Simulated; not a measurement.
# C2H4OSi (SMILES OC#C[SiH3]) at wB97X/cc-pVDZ

Aim: the vertical singlet–triplet gap of C2H4OSi at wB97X/cc-pVDZ, from 2 runs. 

The calculation is run with an electronic-structure code.

73 further runs of the same task are left out: 73 set aside as unsound or not needed. Runs told in other sessions of the task aren't counted.

### 1 Starting point

C2H4OSi: 8 atoms, total charge 0, spin state singlet. As SMILES, `OC#C[SiH3]`. The coordinates come from a PBE0-D4/def2-TZVP relaxation.

Bond lengths: O1–C2 1.296 Å, C2–C3 1.208 Å, C3–Si4 1.808 Å, O1–H5 0.965 Å, Si4–H6 1.485 Å, Si4–H7 1.485 Å, Si4–H8 1.485 Å. Angles: O1–C2–C3 176.6°, C2–C3–Si4 179.5°, C2–O1–H5 110.6°, C3–Si4–H6 110.5°, C3–Si4–H7 109.4°, C3–Si4–H8 110.4°, H6–Si4–H7 108.9°, H6–Si4–H8 108.8°, H7–Si4–H8 108.9°.

### 2 The energy at wB97X/cc-pVDZ

Input file run.yaml:

```yaml
basis:
  gaussian:
    orbitals: cc-pVDZ
crystal:
  periodic: [false, false, false]
  atoms:
    - {symbol: O, position_ang: [2.579200, 0.927900, 0.488100]}
    - {symbol: C, position_ang: [1.380900, 0.489600, 0.263100]}
    - {symbol: C, position_ang: [0.263000, 0.053700, 0.119800]}
    - {symbol: Si, position_ang: [-1.409600, -0.594800, -0.108400]}
    - {symbol: H, position_ang: [2.920800, 1.394400, -0.284700]}
    - {symbol: H, position_ang: [-2.349500, 0.046300, 0.846200]}
    - {symbol: H, position_ang: [-1.863400, -0.311200, -1.494000]}
    - {symbol: H, position_ang: [-1.429300, -2.063000, 0.114200]}
magnetization:
  spin_polarized: false
  initial_magnetization: 0
hamiltonian:
  xc: {name: wB97X}
accuracy: high
output:
  orbitals: {seedname: orbitals}
```

On the command line:

```sh
$ dft run run.yaml --threads 1 --pin off --max-ram 2610MiB --events-out events.jsonl --progress --plain --runs-dir runs
```

Output:

```text
Warning: RAYON_NUM_THREADS=1 ignored (pool sized by the plan → 1); use --threads N
Functional definition: wB97X
  name "wB97X"
  parameter omega = 0.3/bohr
  parameter cx = 0.157706
  parameter cx1 = 0.726479
  parameter cx2 = 1.04760
  parameter cx3 = -5.70635
  parameter cx4 = 13.2794
  parameter css1 = -4.33879
  parameter css2 = 18.2308
  parameter css3 = -31.7430
  parameter css4 = 17.2901
  parameter cos1 = 2.37031
  parameter cos2 = -11.3995
  parameter cos3 = 6.58405
  parameter cos4 = -3.78132
  exchange = spin_sum(e_x_unif_sr(omega)*poly(b97_u_x, 1 - cx, cx1, cx2, cx3, cx4)) + cx*exact_x_sr(omega)
      + exact_x_lr(omega)
  correlation = spin_sum(e_c_pw_same_spin*poly(b97_u_same, 1, css1, css2, css3, css4))
      + integral(e_c_pw_opposite_spin*poly(b97_u_opposite, 1, cos1, cos2, cos3, cos4))
1782 factors; integrals over basis functions are off by at most 3.8e-9 eV
356 factors; integrals over basis functions are off by at most 1.9e-9 eV
mean field evaluation 1: about -12057.4493 eV, gradient 3.4e1 eV
mean field evaluation 2: about -12058.6141 eV, gradient 2.7e1 eV
mean field evaluation 4: about -12060.1101 eV, gradient 2.0e0 eV
mean field evaluation 8: about -12060.2443 eV, gradient 9.4e-2 eV
mean field evaluation 16: about -12060.2444 eV, gradient 2.6e-5 eV
mean field -12060.24438640 eV, -443.2058064728 hartree, gradient 4.8e-8 eV, S^2 0.000000; 0 other end points of the search recorded, 0 dependent functions left out
reference -12060.24438345 eV, -443.2058063645 hartree; 19, 19 occupied and 61, 61 virtual orbitals, 1782 factors
Total energy: -12060.24438345 eV, -443.2058063645 hartree
```

Run time: 21 s. Hardware: 1 thread of Arm Neoverse V1, shared host; peak memory 0.42 GiB.

### 3 The triplet

Input file job.yaml:

```yaml
crystal:
  periodic: [false, false, false]
  atoms:
    - {symbol: O, position_ang: [2.579200, 0.927900, 0.488100]}
    - {symbol: C, position_ang: [1.380900, 0.489600, 0.263100]}
    - {symbol: C, position_ang: [0.263000, 0.053700, 0.119800]}
    - {symbol: Si, position_ang: [-1.409600, -0.594800, -0.108400]}
    - {symbol: H, position_ang: [2.920800, 1.394400, -0.284700]}
    - {symbol: H, position_ang: [-2.349500, 0.046300, 0.846200]}
    - {symbol: H, position_ang: [-1.863400, -0.311200, -1.494000]}
    - {symbol: H, position_ang: [-1.429300, -2.063000, 0.114200]}
basis:
  gaussian:
    orbitals: cc-pVDZ
magnetization:
  spin_polarized: true
  initial_magnetization: 2
hamiltonian:
  xc: {name: wB97X}
accuracy: high
output: {orbitals: {seedname: orbitals}}
```

On the command line:

```sh
$ dft run job.yaml --threads 1 --pin off --max-ram 2610MiB --events-out events.jsonl --progress --plain --runs-dir runs
```

Output, cut to the lines that bear on the results:

```text
Warning: RAYON_NUM_THREADS=1 ignored (pool sized by the plan → 1); use --threads N
[... 2 set-up lines as earlier in the session ...]
[...]
      + exact_x_lr(omega)
[...]
      + integral(e_c_pw_opposite_spin*poly(b97_u_opposite, 1, cos1, cos2, cos3, cos4))
1782 factors; integrals over basis functions are off by at most 3.8e-9 eV
356 factors; integrals over basis functions are off by at most 1.9e-9 eV
[...]
mean field -12054.76492149 eV, -443.0044398518 hartree, gradient 3.0e-8 eV, S^2 2.006646; 4 other end points of the search recorded, 0 dependent functions left out
reference -12054.76491892 eV, -443.0044397573 hartree; 20, 18 occupied and 60, 62 virtual orbitals, 1782 factors
Total energy: -12054.76491892 eV, -443.0044397573 hartree
```

Run time: 1.8 min. Hardware: 1 thread of Arm Neoverse V1, shared host; peak memory 0.73 GiB.

### 4 Results

At wB97X/cc-pVDZ:

```
                                        quantity          value
                           singlet: total energy  -443.20581 Eh
                            singlet: HOMO energy       -9.47 eV
                            singlet: LUMO energy        2.73 eV
                          singlet: HOMO–LUMO gap       12.21 eV
                           triplet: total energy  -443.00444 Eh
     triplet: HOMO energy (highest over α and β)       -4.27 eV
      triplet: LUMO energy (lowest over α and β)       -2.23 eV
                                   triplet: ⟨S²⟩          2.007
vertical energy of the triplet above the singlet       5.479 eV
```

What this shows: At this shape the triplet lies 5.48 eV (529 kJ/mol) above the singlet.
